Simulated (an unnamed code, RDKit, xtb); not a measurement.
**C4H6F2O2Si: which of the isomers drawn lies lowest?**

A sample of isomers of C4H6F2O2Si is drawn. Aim: find which of them has the lowest free energy at 298.15 K, then its properties. The sample is small against all isomers, and the most stable one of this formula need not be in it.

The funnel: GFN2-xTB relaxations, single points with a density functional, relaxations at PBE0-D3(BJ)/def2-SVP, harmonic vibrations (at GFN2-xTB), and a last energy at a higher level. All values are calculated.

### Step 1. Drawing up candidates

Isomers were taken from a list of plausible structures; this is a sample, not all of them. That gives 12 candidates.

```csv
label,SMILES,spin
c009,O=C(O)C(F)(F)[C@@H]1C[SiH2]1,singlet
c054,CO[Si@]1(F)COC=C1F,singlet
c179,O=C/C(=C\OCF)[SiH2]F,singlet
c188,O[SiH2]OC1=C(CF)[C@@H]1F,singlet
c206,CO[SiH2]C(C=O)=C(F)F,singlet
c275,FC1=CO[C@H](F)OC[SiH2]1,singlet
c397,O=C/C(F)=C\O[SiH2]CF,singlet
c515,CC([SiH2]OC=O)=C(F)F,singlet
c582,O=C/C(F)=C/OC[SiH2]F,singlet
c672,O=C(O)[Si@H](F)C/C=C\F,singlet
c868,O=CO[C@H]([SiH3])/C(F)=C/F,singlet
c907,O=C(O)[C@H]([SiH3])/C(F)=C\F,singlet
```

Candidates are built by distance geometry, with a force field where one applies, in up to four conformers (letters a to d).

### Step 2. First filter: tight binding

All 39 starts are relaxed the same way. One of them, c188c (taken from a list of plausible isomers, embedded by distance geometry and MMFF94), in full:

File start.xyz:

```xyz
15
c188c
C      0.692682    -0.898840     0.587046
C      1.581509    -1.718071     0.020075
C      2.678586    -1.428744    -0.836165
C      1.520898    -1.684515     1.462542
F      2.515026    -2.030859    -2.075504
F      0.939566    -2.770791     2.148622
O     -1.377631     0.889054    -1.189997
O      0.733058     0.463502     0.390046
Si    -0.707617     1.214828     0.239116
H     -1.183214     0.016374    -1.489539
H     -1.625122     0.823527     1.347946
H     -0.487619     2.701108     0.370972
H      3.621335    -1.818365    -0.407307
H      2.815136    -0.415885    -1.038702
H      2.346768    -1.208108     2.035151
```

On the command line:

```bash
$ xtb start.xyz --gfn 2 --opt
```

Log, shortened:

```text
* xtb version 6.7.1
[...]
          :  # basis functions                  48          :
[...]
          :  # electrons                        52          :
[...]
          :  Hamiltonian                  GFN2-xTB          :
[...]
          :  net charge                          0          :
          :  unpaired electrons                  0          :
[...]
   *** convergence criteria satisfied after 13 iterations ***
[...]
   *** GEOMETRY OPTIMIZATION CONVERGED AFTER 65 ITERATIONS ***
[...]
   *** convergence criteria satisfied after 3 iterations ***
[...]
         ::                     SUMMARY                     ::
         :::::::::::::::::::::::::::::::::::::::::::::::::::::
         :: total energy             -30.978387674561 Eh    ::
         :: gradient norm              0.000662329362 Eh/a0 ::
         :: HOMO-LUMO gap              4.899319707565 eV    ::
         ::.................................................::
         :: SCC energy               -31.233033095649 Eh    ::
         :: -> isotropic ES            0.079183577985 Eh    ::
         :: -> anisotropic ES         -0.000547089003 Eh    ::
         :: -> anisotropic XC         -0.008941906849 Eh    ::
         :: -> dispersion             -0.010241366721 Eh    ::
         :: repulsion energy           0.254645421088 Eh    ::
         :: add. restraining           0.000000000000 Eh    ::
         :: total charge              -0.000000000000 e     ::
         :::::::::::::::::::::::::::::::::::::::::::::::::::::
[...]
        26        2.0000           -0.4033012             -10.9744 (HOMO)
        27                         -0.2232545              -6.0751 (LUMO)
[...]
     #   Z          covCN         q      C6AA      α(0)
     1   6 C        2.895     0.154    24.658     8.142
     2   6 C        2.939    -0.078    29.956     8.976
     3   6 C        3.608     0.119    19.118     6.316
     4   6 C        3.663     0.120    18.877     6.233
     5   9 F        0.785    -0.263    11.908     4.076
     6   9 F        0.782    -0.268    11.959     4.085
     7   8 O        1.576    -0.454    21.971     6.325
     8   8 O        1.623    -0.323    19.440     5.951
     9  14 Si       3.464     0.574   100.329    19.474
    10   1 H        0.808     0.336     0.621     1.237
    11   1 H        0.920    -0.061     4.366     3.268
    12   1 H        0.923    -0.050     4.093     3.164
    13   1 H        0.924     0.078     1.999     2.211
    14   1 H        0.924     0.072     2.067     2.248
[...]
     #   Z sym  total        # sym  WBO       # sym  WBO       # sym  WBO
 ---------------------------------------------------------------------------
     1   6 C    3.931 --     2 C    1.707     8 O    1.173     4 C    0.949
     2   6 C    3.929 --     1 C    1.707     3 C    1.025     4 C    0.939
                             8 O    0.141
     3   6 C    3.897 --     2 C    1.025    14 H    0.954    13 H    0.952
                             5 F    0.922
     4   6 C    3.836 --    15 H    0.956     1 C    0.949     2 C    0.939
                             6 F    0.899
     5   9 F    0.994 --     3 C    0.922
     6   9 F    1.004 --     4 C    0.899
     7   8 O    2.225 --     9 Si   1.255    10 H    0.856
     8   8 O    2.363 --     1 C    1.173     9 Si   0.903     2 C    0.141
     9  14 Si   3.993 --     7 O    1.255     8 O    0.903    12 H    0.885
                            11 H    0.881
[...]
molecular dipole:
                 x           y           z       tot (Debye)
 q only:       -0.093       0.296      -0.707
   full:        0.300       0.022      -0.681       1.891
molecular quadrupole (traceless):
[...]
          | TOTAL ENERGY              -30.978387674561 Eh   |
          | GRADIENT NORM               0.000662329362 Eh/α |
          | HOMO-LUMO GAP               4.899319707565 eV   |
           -------------------------------------------------
[...]
```

### Step 3. The minima found

39 of the 39 relaxations converged; 1 ended on a minimum already found. 38 distinct structures remain, the lowest 22 here:

```csv
label,start,SMILES after,spin,energy (kcal/mol)
c054a,drawn,CO[Si@]1(F)COC=C1F,singlet,0.0
c054b,drawn,CO[Si@]1(F)COC=C1F,singlet,0.9
c515c,drawn,CC([SiH2]OC=O)=C(F)F,singlet,19.1
c515a,drawn,CC([SiH2]OC=O)=C(F)F,singlet,20.1
c515b,drawn,CC([SiH2]OC=O)=C(F)F,singlet,20.2
c188c,drawn,O[SiH2]OC1=C(CF)[C@@H]1F,singlet,21.6
c188b,drawn,O[SiH2]OC1=C(CF)[C@@H]1F,singlet,21.7
c188a,drawn,O[SiH2]OC1=C(CF)[C@@H]1F,singlet,21.8
c188d,drawn,O[SiH2]OC1=C(CF)[C@@H]1F,singlet,22.5
c672b,drawn,O=C(O)[Si@H](F)C/C=C\F,singlet,23.6
c672a,drawn,O=C(O)[Si@H](F)C/C=C\F,singlet,23.7
c672c,drawn,O=C(O)[Si@H](F)C/C=C\F,singlet,23.7
c672d,drawn,O=C(O)[Si@H](F)C/C=C\F,singlet,24.6
c179a,drawn,O=C/C(=C\OCF)[SiH2]F,singlet,27.1
c179b,drawn,O=C/C(=C\OCF)[SiH2]F,singlet,27.9
c179c,drawn,O=C/C(=C\OCF)[SiH2]F,singlet,29.3
c582a,drawn,O=C/C(F)=C/OC[SiH2]F,singlet,31.1
c582d,drawn,O=C/C(F)=C/OC[SiH2]F,singlet,32.2
c582b,drawn,O=C/C(F)=C/OC[SiH2]F,singlet,35.3
c582c,drawn,O=C/C(F)=C/OC[SiH2]F,singlet,35.3
c206b,drawn,CO[SiH2]C(C=O)=C(F)F,singlet,36.7
c206a,drawn,CO[SiH2]C(C=O)=C(F)F,singlet,37.2
```

### Step 4. Single points on the low minima

A choice of the minima (the low ones first, few conformers of a pattern, up to a cap) and the lowest that fell apart get a single point at r2SCAN-D4/def2-SVP on the tight-binding geometry, and one at HF/STO-3G for comparison. The lowest singlets are also tried as triplets at the same geometry (label ending in t). Within 30 kcal/mol but not screened, among others: c515b, c188a, c188d, c672c, c672d, c179c. The first, c054a:

File input.yaml:

```yaml
crystal:
  periodic: [false, false, false]
  atoms:
    - {symbol: C, position_ang: [-0.119533, -2.813495, -1.538179]}
    - {symbol: C, position_ang: [1.802996, 0.196989, 0.802880]}
    - {symbol: C, position_ang: [-0.000699, 0.524632, 2.248116]}
    - {symbol: C, position_ang: [-0.758093, -0.035610, 1.296027]}
    - {symbol: F, position_ang: [-0.023225, 0.364450, -1.488741]}
    - {symbol: F, position_ang: [-2.088577, -0.213955, 1.478147]}
    - {symbol: O, position_ang: [0.575999, -2.014727, -0.608310]}
    - {symbol: O, position_ang: [1.318199, 0.676078, 2.062157]}
    - {symbol: Si, position_ang: [0.319457, -0.496605, -0.159773]}
    - {symbol: H, position_ang: [-1.079829, -3.122472, -1.123309]}
    - {symbol: H, position_ang: [-0.289790, -2.262505, -2.462927]}
    - {symbol: H, position_ang: [0.494801, -3.691072, -1.736356]}
    - {symbol: H, position_ang: [2.271177, 1.043988, 0.299724]}
    - {symbol: H, position_ang: [2.583717, -0.532871, 1.018297]}
    - {symbol: H, position_ang: [-0.344184, 0.889123, 3.203849]}
basis:
  gaussian:
    orbitals: def2-SVP
hamiltonian:
  xc: r2scan
  dispersion: d4
scf:
  lower_state_search: "off"
```

On the command line:

```bash
$ dft run input.yaml --threads 4 --pin off --max-ram 7830MiB --events-out events.jsonl --progress --plain --runs-dir runs
```

Log, shortened:

```text
Warning: RAYON_NUM_THREADS=4 ignored (pool sized by the plan → 4); use --threads N
Functional definition: r2SCAN
  name "r2SCAN"
[...]
1758 factors; their error is unknown
[...]
mean field -21632.00203285 eV, -794.9614120097 hartree, gradient 2.6e-6 eV, S^2 0.000000; 0 other end points of the search recorded, 0 dependent functions left out
reference -21632.00204345 eV, -794.9614123992 hartree; 39, 39 occupied and 121, 121 virtual orbitals, 1758 factors
Total energy: -21632.10300247 eV, -794.9651225746 hartree
Checks for a lower state left out: stability, starts, cluster_reference, orbital_swaps, neighbouring_geometries, increment
```

Wall time 0.76 s (4 threads of AMD EPYC 9R45 (Zen 5), shared host); peak memory 0.24 GiB.

Relative energies in kcal/mol, each column from its lowest structure that stays in one piece:

```csv
label,SMILES,spin,GFN2-xTB,HF/STO-3G,r2SCAN-D4/def2-SVP
c054a,CO[Si@]1(F)COC=C1F,singlet,0.0,0.0,0.0
c054b,CO[Si@]1(F)COC=C1F,singlet,0.9,1.2,1.3
c672a,O=C(O)[Si@H](F)C/C=C\F,singlet,23.7,31.4,2.1
c672b,O=C(O)[Si@H](F)C/C=C\F,singlet,23.6,31.3,2.2
c515a,CC([SiH2]OC=O)=C(F)F,singlet,20.1,20.9,15.7
c515c,CC([SiH2]OC=O)=C(F)F,singlet,19.1,20.8,16.5
c179a,O=C/C(=C\OCF)[SiH2]F,singlet,27.1,49.0,24.1
c179b,O=C/C(=C\OCF)[SiH2]F,singlet,27.9,49.2,27.5
c188c,O[SiH2]OC1=C(CF)[C@@H]1F,singlet,21.6,71.6,46.7
c188b,O[SiH2]OC1=C(CF)[C@@H]1F,singlet,21.7,74.3,52.3
c054at,CO[Si@]1(F)COC=C1F,triplet,–,–,88.2
c672at,O=C(O)[Si@H](F)C/C=C\F,triplet,–,–,93.9
```

Measured from c054a, GFN2-xTB misplaces c188b by 31 kcal/mol against r2SCAN-D4/def2-SVP, so minima dropped on its energies alone could hide the lowest isomer.

### Step 5. Refinement at PBE0-D3(BJ)/def2-SVP

3 candidates are relaxed at PBE0-D3(BJ)/def2-SVP (chosen among the lowest in one piece, one conformer a pattern). The first, c054a:

Edit input.yaml of step 4 so:

```diff
@@ -21,6 +21,9 @@
     orbitals: def2-SVP
+total_charge: 0
 hamiltonian:
-  xc: r2scan
-  dispersion: d4
+  xc: pbe0
+  dispersion: d3bj
 scf:
   lower_state_search: "off"
+relax:
+  f_tol: 0.006
```

On the command line:

```bash
$ dft run input.yaml --threads 4 --pin off --max-ram 7830MiB --events-out events.jsonl --progress --plain --runs-dir runs
```

Log, shortened:

```text
Warning: RAYON_NUM_THREADS=4 ignored (pool sized by the plan → 4); use --threads N
[...]
Functional definition: PBE0
  name "PBE0"
[...]
1716 factors; integrals over basis functions are off by at most 3.4e-4 eV
[...]
mean field -21621.81132089 eV, -794.5869102525 hartree, gradient 7.5e-6 eV, S^2 0.000000; 0 other end points of the search recorded, 0 dependent functions left out
[...]
reference -21621.81135061 eV, -794.5869113447 hartree; 39, 39 occupied and 121, 121 virtual orbitals, 1716 factors
relax step   1: F+E_penalty+E_count = -21622.12786865 eV  Δ(F+E_penalty+E_count) = +0.000e0 eV  max|allowed force component| = 1.492e0 eV/Å  Δτ_max = 0.0000 Å  (16 SCF iters, accepted)
[...]
relax step   5: F+E_penalty+E_count = -21622.21047483 eV  Δ(F+E_penalty+E_count) = -9.371e-4 eV  max|allowed force component| = 5.104e-2 eV/Å  Δτ_max = 0.0238 Å  (21 SCF iters, accepted)
[...]
Atom 6 at     0.677576    -1.983400    -0.664831 Å, force     0.001104    -0.000575    -0.000319 eV/Å
Atom 7 at     1.298492     0.679634     2.077443 Å, force    -0.000720     0.000681    -0.001884 eV/Å
Atom 8 at     0.396274    -0.438742    -0.185521 Å, force     0.001093    -0.000850     0.003156 eV/Å
Atom 9 at    -1.077472    -3.068298    -0.928892 Å, force     0.002129     0.001097    -0.001453 eV/Å
Atom 10 at    -0.441935    -2.264568    -2.398652 Å, force     0.000598    -0.000792     0.001704 eV/Å
Atom 11 at     0.386697    -3.699897    -1.731466 Å, force    -0.001357     0.002007     0.000624 eV/Å
Atom 12 at     2.333318     1.110521     0.347346 Å, force     0.000061    -0.000299    -0.000178 eV/Å
Atom 13 at     2.603709    -0.516296     1.016406 Å, force     0.000144     0.000337    -0.000152 eV/Å
Atom 14 at    -0.424288     0.778533     3.172482 Å, force     0.000301     0.000769     0.000155 eV/Å
Dipole moment:     0.179472    -0.211219    -0.045456 e Å
Checks for a lower state left out: stability, starts, cluster_reference, orbital_swaps, neighbouring_geometries, increment
```

Wall time 19 s (4 threads of AMD EPYC 9R45 (Zen 5), shared host); peak memory 0.46 GiB.

Energy change by step (eV): 0.0000, -0.0627, -0.0801, -0.0817, -0.0826, -0.0835, -0.0837, -0.0839, -0.0841, -0.0841, -0.0842, -0.0843, -0.0842, -0.0843, -0.0844, -0.0844, -0.0844.

After the run. Bond lengths: C3–C4 1.350 Å, C4–F6 1.340 Å, C1–O7 1.406 Å, C2–O8 1.434 Å, C3–O8 1.342 Å, C2–Si9 1.886 Å, C4–Si9 1.837 Å, F5–Si9 1.626 Å, O7–Si9 1.642 Å, C1–H10 1.104 Å, C1–H11 1.103 Å, C1–H12 1.100 Å, C2–H13 1.101 Å, C2–H14 1.102 Å, C3–H15 1.094 Å. Some angles: C3–C4–F6 121.4°, C3–C4–Si9 107.7°, F6–C4–Si9 130.9°, C4–C3–O8 121.6°, C1–O7–Si9 126.8°, C2–O8–C3 113.8°, O8–C2–Si9 106.9°, C2–Si9–C4 90.0°, C2–Si9–F5 114.5°, C2–Si9–O7 111.6°.

### Step 6. The relaxed candidates

```csv
label,spin,r2SCAN-D4/def2-SVP (kcal/mol),"PBE0-D3(BJ)/def2-SVP, relaxed (kcal/mol)",time
c054a,singlet,0.0,0.0,19 s
c672a,singlet,2.1,2.3,26 s
c515a,singlet,15.7,15.3,13 s
```

c054a: Bond lengths: C3–C4 1.350 Å, C4–F6 1.340 Å, C1–O7 1.406 Å, C2–O8 1.434 Å, C3–O8 1.342 Å, C2–Si9 1.886 Å, C4–Si9 1.837 Å, F5–Si9 1.626 Å, O7–Si9 1.642 Å, C1–H10 1.104 Å, C1–H11 1.103 Å, C1–H12 1.100 Å, C2–H13 1.101 Å, C2–H14 1.102 Å, C3–H15 1.094 Å. Some angles: C3–C4–F6 121.4°, C3–C4–Si9 107.7°, F6–C4–Si9 130.9°, C4–C3–O8 121.6°, C1–O7–Si9 126.8°, C2–O8–C3 113.8°, O8–C2–Si9 106.9°, C2–Si9–C4 90.0°, C2–Si9–F5 114.5°, C2–Si9–O7 111.6°.

c672a: Bond lengths: C2–C3 1.492 Å, C3–C4 1.331 Å, C4–F6 1.334 Å, C1–O7 1.206 Å, C1–O8 1.337 Å, C1–Si9 1.925 Å, C2–Si9 1.865 Å, F5–Si9 1.629 Å, O8–H10 0.974 Å, Si9–H11 1.485 Å, C2–H12 1.103 Å, C2–H13 1.104 Å, C3–H14 1.093 Å, C4–H15 1.093 Å. Some angles: C2–C3–C4 124.6°, C3–C2–Si9 112.2°, C3–C4–F6 122.0°, O7–C1–O8 122.9°, O7–C1–Si9 121.5°, O8–C1–Si9 115.6°, C1–Si9–C2 106.8°, C1–Si9–F5 105.9°, C2–Si9–F5 108.9°, C2–C3–H14 118.8°.

c515a: Bond lengths: C1–C2 1.505 Å, C2–C4 1.333 Å, C4–F5 1.311 Å, C4–F6 1.314 Å, C3–O7 1.325 Å, C3–O8 1.201 Å, C2–Si9 1.860 Å, O7–Si9 1.728 Å, C1–H10 1.102 Å, C1–H11 1.100 Å, C1–H12 1.099 Å, Si9–H13 1.487 Å, Si9–H14 1.483 Å, C3–H15 1.110 Å. Some angles: C1–C2–C4 121.0°, C1–C2–Si9 120.4°, C4–C2–Si9 118.6°, C2–C4–F5 125.5°, C2–C4–F6 125.1°, F5–C4–F6 109.4°, C3–O7–Si9 119.4°, O7–C3–O8 124.7°, C2–Si9–O7 112.5°, C2–C1–H10 111.0°.

### Step 7. Vibrations and thermal terms

The lowest few in one piece go on as finalists. In this search the thermal terms come from GFN2-xTB at its own nearest minimum. The first, c054a:

File start.xyz:

```xyz
15
c054a
C     -0.157176    -2.781556    -1.466761
C      1.835972     0.248797     0.819365
C     -0.019586     0.461012     2.206709
C     -0.743537    -0.100097     1.214729
F      0.053206     0.402658    -1.534313
F     -2.058833    -0.316354     1.347557
O      0.677576    -1.983400    -0.664831
O      1.298492     0.679634     2.077443
Si     0.396274    -0.438742    -0.185521
H     -1.077472    -3.068298    -0.928892
H     -0.441935    -2.264568    -2.398652
H      0.386697    -3.699897    -1.731466
H      2.333318     1.110521     0.347346
H      2.603709    -0.516296     1.016406
H     -0.424288     0.778533     3.172482
```

On the command line:

```bash
$ xtb start.xyz --gfn 2 --ohess tight
```

Log, shortened:

```text
* xtb version 6.7.1
[...]
          :  # basis functions                  48          :
[...]
          :  # electrons                        52          :
[...]
          :  Hamiltonian                  GFN2-xTB          :
[...]
          :  net charge                          0          :
          :  unpaired electrons                  0          :
[...]
   *** convergence criteria satisfied after 13 iterations ***
[...]
   *** GEOMETRY OPTIMIZATION CONVERGED AFTER 14 ITERATIONS ***
[...]
   *** convergence criteria satisfied after 3 iterations ***
[...]
         ::                     SUMMARY                     ::
         :::::::::::::::::::::::::::::::::::::::::::::::::::::
         :: total energy             -31.012747803466 Eh    ::
         :: gradient norm              0.000242324010 Eh/a0 ::
         :: HOMO-LUMO gap              4.167060139936 eV    ::
         ::.................................................::
         :: SCC energy               -31.250710897281 Eh    ::
         :: -> isotropic ES            0.066601173990 Eh    ::
         :: -> anisotropic ES          0.000401501530 Eh    ::
         :: -> anisotropic XC         -0.005410147539 Eh    ::
         :: -> dispersion             -0.010322944964 Eh    ::
         :: repulsion energy           0.237963093815 Eh    ::
         :: add. restraining           0.000000000000 Eh    ::
         :: total charge               0.000000000000 e     ::
         :::::::::::::::::::::::::::::::::::::::::::::::::::::
[...]
        26        2.0000           -0.3900768             -10.6145 (HOMO)
        27                         -0.2369401              -6.4475 (LUMO)
[...]
molecular dipole:
                 x           y           z       tot (Debye)
 q only:        0.479      -0.801      -0.592
   full:        0.572      -0.718      -0.390       2.535
molecular quadrupole (traceless):
[...]
          | TOTAL ENERGY              -31.012747803497 Eh   |
          | TOTAL ENTHALPY            -30.901699310637 Eh   |
          | TOTAL FREE ENERGY         -30.949470884697 Eh   |
          | GRADIENT NORM               0.000242803225 Eh/α |
[...]
```

### Step 8. Thermal terms of the finalists

As xtb prints them, at 298.15 K, with its own treatment of low modes:

```csv
label,SMILES,spin,lowest mode (cm⁻¹),zero-point (kcal/mol),G − E (kcal/mol)
c054a,CO[Si@]1(F)COC=C1F,singlet,61,62.6,39.7
c672a,O=C(O)[Si@H](F)C/C=C\F,singlet,23,59.9,36.3
c515a,CC([SiH2]OC=O)=C(F)F,singlet,17,58.6,35.2
```

### Step 9. Energies at the top level

Single points at CCSD(T)/def2-SVP + MP2/def2-TZVPP - MP2/def2-SVP on the refined geometries decide the order.

c054a, CCSD(T)/def2-SVP:

File input.yaml:

```yaml
crystal:
  periodic: [false, false, false]
  atoms:
    - {symbol: C, position_ang: [-0.157176, -2.781556, -1.466761]}
    - {symbol: C, position_ang: [1.835972, 0.248797, 0.819365]}
    - {symbol: C, position_ang: [-0.019586, 0.461012, 2.206709]}
    - {symbol: C, position_ang: [-0.743537, -0.100097, 1.214729]}
    - {symbol: F, position_ang: [0.053206, 0.402658, -1.534313]}
    - {symbol: F, position_ang: [-2.058833, -0.316354, 1.347557]}
    - {symbol: O, position_ang: [0.677576, -1.983400, -0.664831]}
    - {symbol: O, position_ang: [1.298492, 0.679634, 2.077443]}
    - {symbol: Si, position_ang: [0.396274, -0.438742, -0.185521]}
    - {symbol: H, position_ang: [-1.077472, -3.068298, -0.928892]}
    - {symbol: H, position_ang: [-0.441935, -2.264568, -2.398652]}
    - {symbol: H, position_ang: [0.386697, -3.699897, -1.731466]}
    - {symbol: H, position_ang: [2.333318, 1.110521, 0.347346]}
    - {symbol: H, position_ang: [2.603709, -0.516296, 1.016406]}
    - {symbol: H, position_ang: [-0.424288, 0.778533, 3.172482]}
basis:
  gaussian:
    orbitals: def2-SVP
correlation:
  method: ccsd_t
  frozen_orbitals: {O: 1, F: 1, H: 0, C: 1, Si: 5}
```

On the command line:

```bash
$ dft run input.yaml --threads 4 --pin off --max-ram 7830MiB --events-out events.jsonl --progress --plain --runs-dir runs
```

Log, shortened:

```text
Warning: RAYON_NUM_THREADS=4 ignored (pool sized by the plan → 4); use --threads N
Functional definition: HF
  name "HF"
[...]
1577 factors; integrals over basis functions are off by at most 1.3e-3 eV
[...]
mean field -21553.32141658 eV, -792.0699526934 hartree, gradient 1.2e-6 eV, S^2 0.000000; 0 other end points of the search recorded, 0 dependent functions left out
13 core orbitals not correlated: weight in the atoms' cores, before any rotation towards them, 1.000 or more for the frozen orbitals, at most 0.000 for the correlated occupied ones
reference -21553.32141658 eV, -792.0699526934 hartree; 26, 26 occupied and 121, 121 virtual orbitals, 1577 factors
second order -36.56233903 eV of doubles, -0.00000000 eV of singles
cycle   1  -36.93617344 eV  change   -3.7e-1 eV  update   1.4e-1
[...]
cycle   9  -38.04199635 eV  change   -7.6e-6 eV  update   3.3e-5
perturbative correction -1.05966807 eV, -0.0389420832 hartree
Total energy: -21592.42308100 eV, -793.5069123566 hartree
```

Wall time 19 s (4 threads of AMD EPYC 9R45 (Zen 5), shared host); peak memory 1.8 GiB.

(Continued in part 2 of 2.)
